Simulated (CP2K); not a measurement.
# Si2H2Cl2F2 (SMILES F[SiH](Cl)[SiH](F)Cl) at MNDOD

Aim: the energy change on altering one bond length of Si2H2Cl2F2 at MNDOD, from 2 runs. 

The results are computed with CP2K 2026.2.

2 further runs of the same task are left out: 2 set aside as unsound or not needed.

**1. Starting point**

The species is Si2H2Cl2F2 (8 atoms), meant as a singlet with charge 0. As SMILES, `F[SiH](Cl)[SiH](F)Cl`. Geometry: a rough force-field guess. This is one conformer, not always the lowest.

Bond lengths: F1–Si2 1.580 Å, Si2–Cl3 2.059 Å, Si2–Si4 2.270 Å, Si4–F5 1.625 Å, Si4–Cl6 2.025 Å, Si2–H7 1.518 Å, Si4–H8 1.525 Å. Some angles: F1–Si2–Cl3 109.0°, F1–Si2–Si4 113.0°, Cl3–Si2–Si4 111.3°, Si2–Si4–F5 112.5°, Si2–Si4–Cl6 113.8°, F5–Si4–Cl6 109.9°, F1–Si2–H7 106.6°, Cl3–Si2–H7 106.3°, Si4–Si2–H7 110.3°, Si2–Si4–H8 110.1°.

**2. Energy and gradient at MNDOD**

File run.inp:

```
&GLOBAL
  PROJECT run
  RUN_TYPE ENERGY_FORCE
  PRINT_LEVEL MEDIUM
&END GLOBAL

&FORCE_EVAL
  METHOD QUICKSTEP
  &DFT
    # Quickstep
    &QS
      METHOD MNDOD
      EPS_DEFAULT 1.0E-10
      &SE
        &COULOMB
          CUTOFF [angstrom] 50
          RC_RANGE [angstrom] 0
        &END COULOMB
        &EXCHANGE
          CUTOFF [angstrom] 50
          RC_RANGE [angstrom] 0
        &END EXCHANGE
      &END SE
    &END QS
    # no periodic images
    &POISSON
      PERIODIC NONE
      POISSON_SOLVER ANALYTIC
    &END POISSON
    # self-consistent field
    &SCF
      SCF_GUESS ATOMIC
      EPS_SCF 1.0E-06
      MAX_SCF 100
      ADDED_MOS 4
      &DIAGONALIZATION
        ALGORITHM STANDARD
      &END DIAGONALIZATION
      &MIXING
        METHOD DIRECT_P_MIXING
        ALPHA 0.4
      &END MIXING
    &END SCF
    &PRINT
      &MOMENTS
        PERIODIC F
        REFERENCE COM
        MAX_MOMENT 1
      &END MOMENTS
      &MO ON
        ENERGIES T
        OCCUPATION_NUMBERS T
        NDIGITS 6
        &EACH
          QS_SCF 0
        &END EACH
        ADD_LAST NUMERIC
      &END MO
      &HIRSHFELD OFF
      &END HIRSHFELD
    &END PRINT
  &END DFT
  # atoms, cell and kinds
  &SUBSYS
    # vacuum box
    &CELL
      ABC 15.8 16.8 16.9
      PERIODIC NONE
    &END CELL
    &COORD
      F     -0.258100     0.188100    -2.317200
      Si     0.438800     0.513200    -0.936800
      Cl     0.334100     2.540400    -0.593900
      Si    -0.435900    -0.664400     0.796100
      F     -0.423000    -2.266800     0.529100
      Cl     0.428500    -0.255300     2.581600
      H      1.911100     0.184600    -1.105500
      H     -1.903400    -0.296900     0.990800
    &END COORD
    &TOPOLOGY
      &CENTER_COORDINATES
      &END CENTER_COORDINATES
    &END TOPOLOGY
  &END SUBSYS
  &PRINT
    &FORCES ON
    &END FORCES
  &END PRINT
&END FORCE_EVAL
```

Launch:

```bash
OMP_NUM_THREADS=1 cp2k.psmp -i run.inp > run.out 2>&1
```

Standard output:

```text
CP2K| version string:                                       CP2K version 2026.2
[...]
 GLOBAL| Method name                                                        CP2K
[...]
 GLOBAL| Run type                                                   ENERGY_FORCE
[...]
                             - Atoms:                                          8
[...]
                             - Spherical basis functions:                     46
[...]
 Number of electrons:                                                         38
[...]
     1 P_Mix/Diag. 0.40E+00    0.0     0.71444532       -56.7975811429 -5.68E+01
[...]
    17 DIIS/Diag.  0.21E-06    0.0     0.00000072       -62.3192518940 -9.36E-12
  *** SCF run converged in    17 steps ***
  Core-core repulsion energy [eV]:                           2759.65813343055925
  Core Hamiltonian energy [eV]:                             -2837.97784576591039
  Two-electron integral energy [eV]:                        -3234.94674521099705
  Electronic energy [eV]:                                   -4455.45121837140869
  Total energy [eV]:                                        -1695.79308494084989
  Atomic reference energy [eV]:                              1685.47251764532211
  Heat of formation [kcal/mol]:                              -237.99795462737993
[...]
 SE_DIPOLE| Moment [Debye]         -0.23442672      -0.28582252      -0.18979354
 SE_DIPOLE| Derivative [a.u.]       0.00000000       0.00000000       0.00000000
 ENERGY| Total FORCE_EVAL ( QS ) energy [hartree]            -62.319251893992856
 FORCES| Atomic forces [hartree/bohr]
 FORCES|   Atom     x               y               z               |f|
 FORCES|      1 -5.20031053E-02 -2.28304884E-02 -9.41505149E-02   1.09953961E-01
 FORCES|      2  8.32468127E-02  2.31986325E-02  7.74786459E-02   1.16065279E-01
 FORCES|      3 -2.16208448E-03  1.67634335E-04  2.15762425E-03   3.05909349E-03
 FORCES|      4 -4.64549953E-02  5.41939059E-02  1.65148867E-02   7.32651862E-02
 FORCES|      5  5.28447089E-03 -5.83159935E-02 -1.13566063E-02   5.96460664E-02
 FORCES|      6  1.05375355E-02  2.77943462E-03  1.03560379E-02   1.50337099E-02
 FORCES|      7 -2.68635411E-02  3.51822971E-03  8.31124773E-03   2.83391006E-02
 FORCES|      8  2.84149072E-02 -2.71135519E-03 -9.31132122E-03   3.00243085E-02
 FORCES| Sum     5.55111512E-17 -1.94289029E-16  1.22124533E-15
 FORCES| Total atomic force                                       1.23784889E-15
[...]
```

Wall time 0.33 s (1 thread of Arm Neoverse V1, shared host).

**3. The distorted shape at the same level**

File gas.inp:

```
&GLOBAL
    PROJECT_NAME gas
    RUN_TYPE ENERGY_FORCE
    PRINT_LEVEL MEDIUM
&END GLOBAL

&FORCE_EVAL
    METHOD QS
    &DFT
        &QS
            METHOD MNDOD
            EPS_DEFAULT 1.0E-10
            &SE
                &COULOMB
                    CUTOFF [angstrom] 50
                    RC_RANGE [angstrom] 0
                &END COULOMB
                &EXCHANGE
                    CUTOFF [angstrom] 50
                    RC_RANGE [angstrom] 0
                &END EXCHANGE
            &END SE
        &END QS
        &POISSON
            PERIODIC NONE
            POISSON_SOLVER ANALYTIC
        &END POISSON
        &SCF
            SCF_GUESS ATOMIC
            EPS_SCF 1.0E-06
            MAX_SCF 100
            ADDED_MOS 4
            &DIAGONALIZATION
                ALGORITHM STANDARD
            &END DIAGONALIZATION
            &MIXING
                METHOD DIRECT_P_MIXING
                ALPHA 0.4
            &END MIXING
        &END SCF
        &PRINT
            &MOMENTS
                PERIODIC F
                REFERENCE COM
                MAX_MOMENT 1
            &END MOMENTS
            &MO ON
                ENERGIES T
                OCCUPATION_NUMBERS T
                NDIGITS 6
                &EACH
                    QS_SCF 0
                &END EACH
                ADD_LAST NUMERIC
            &END MO
            &HIRSHFELD OFF
            &END HIRSHFELD
        &END PRINT
    &END DFT
    &SUBSYS
        &CELL
            ABC 15.7 16.8 16.9
            PERIODIC NONE
        &END CELL
        &COORD
            F     -0.404816     0.224841    -2.297735
            Si     0.292084     0.549941    -0.917335
            Cl     0.187384     2.577141    -0.574435
            Si    -0.582616    -0.627659     0.815565
            F     -0.569716    -2.230059     0.548565
            Cl     0.281784    -0.218559     2.601065
            H      1.764384     0.221341    -1.086035
            H     -1.903400    -0.296900     0.990800
        &END COORD
        &TOPOLOGY
            &CENTER_COORDINATES
            &END CENTER_COORDINATES
        &END TOPOLOGY
    &END SUBSYS
    &PRINT
        &FORCES ON
        &END FORCES
    &END PRINT
&END FORCE_EVAL
```

Launch:

```bash
OMP_NUM_THREADS=1 cp2k.psmp gas.inp > gas.out
```

Standard output:

```text
CP2K| version string:                                       CP2K version 2026.2
[...]
 GLOBAL| Method name                                                        CP2K
[...]
 GLOBAL| Run type                                                   ENERGY_FORCE
[...]
                             - Atoms:                                          8
[...]
                             - Spherical basis functions:                     46
[...]
 Number of electrons:                                                         38
[...]
     1 P_Mix/Diag. 0.40E+00    0.0     0.71782221       -56.7500770049 -5.68E+01
[...]
    16 DIIS/Diag.  0.16E-06    0.0     0.00000012       -62.3203028621 -2.17E-12
  *** SCF run converged in    16 steps ***
  Core-core repulsion energy [eV]:                           2767.00161277231336
  Core Hamiltonian energy [eV]:                             -2839.15592435627377
  Two-electron integral energy [eV]:                        -3247.33474330834906
  Electronic energy [eV]:                                   -4462.82329601044876
  Total energy [eV]:                                        -1695.82168323813517
  Atomic reference energy [eV]:                              1685.47251764532211
  Heat of formation [kcal/mol]:                              -238.65744708209181
[...]
 SE_DIPOLE| Moment [Debye]         -0.04002797      -0.29197103      -0.20565398
 SE_DIPOLE| Derivative [a.u.]       0.00000000       0.00000000       0.00000000
 ENERGY| Total FORCE_EVAL ( QS ) energy [hartree]            -62.320302862125395
 FORCES| Atomic forces [hartree/bohr]
 FORCES|   Atom     x               y               z               |f|
 FORCES|      1 -5.20962120E-02 -2.27654361E-02 -9.44018415E-02   1.10199764E-01
 FORCES|      2  8.48558641E-02  2.28858197E-02  7.72078572E-02   1.16984322E-01
 FORCES|      3 -2.17129255E-03  3.66448119E-04  2.09611954E-03   3.04015011E-03
 FORCES|      4  1.05274563E-03  4.25207963E-02  9.50697234E-03   4.35833559E-02
 FORCES|      5  7.13845613E-03 -6.15327326E-02 -1.21647529E-02   6.31285668E-02
 FORCES|      6  1.30337288E-02  3.12438755E-03  1.26661050E-02   1.84409897E-02
 FORCES|      7 -2.67210750E-02  3.72019719E-03  8.04611676E-03   2.81530764E-02
 FORCES|      8 -2.50922152E-02  1.16805198E-02 -2.95657650E-03   2.78351423E-02
 FORCES| Sum    -2.22044605E-16  7.49400542E-16  1.44328993E-15
 FORCES| Total atomic force                                       1.64133811E-15
[...]
```

It took 0.33 s on 1 thread of Arm Neoverse V1, shared host.

**4. Summary of results**

At MNDOD:

```
                                                          quantity            value
                                         first shape: total energy     -62.31925 Eh
                                        first shape: dipole moment           0.42 D
                                          first shape: HOMO energy        -11.74 eV
                                          first shape: LUMO energy         -0.85 eV
                                        first shape: HOMO–LUMO gap         10.89 eV
            first shape: heat of formation at this unrelaxed shape  -238.0 kcal/mol
                             first shape: largest force on an atom       5.968 eV/Å
                                     distorted shape: total energy     -62.32030 Eh
                                    distorted shape: dipole moment           0.36 D
                                      distorted shape: HOMO energy        -11.77 eV
                                      distorted shape: LUMO energy         -0.80 eV
                                    distorted shape: HOMO–LUMO gap         10.98 eV
        distorted shape: heat of formation at this unrelaxed shape  -238.7 kcal/mol
                         distorted shape: largest force on an atom       6.016 eV/Å
energy change with the Si4–H8 bond shortened from 1.525 to 1.373 Å        -0.029 eV
```

What this shows: With the Si4–H8 bond shortened from 1.525 to 1.373 Å the energy falls by 0.03 eV (0.7 kcal/mol). The first shape isn't relaxed at this level, so the change isn't measured from a minimum. The largest force (first shape) is 5.97 eV/Å: the shape isn't a stationary point for this species at this level.
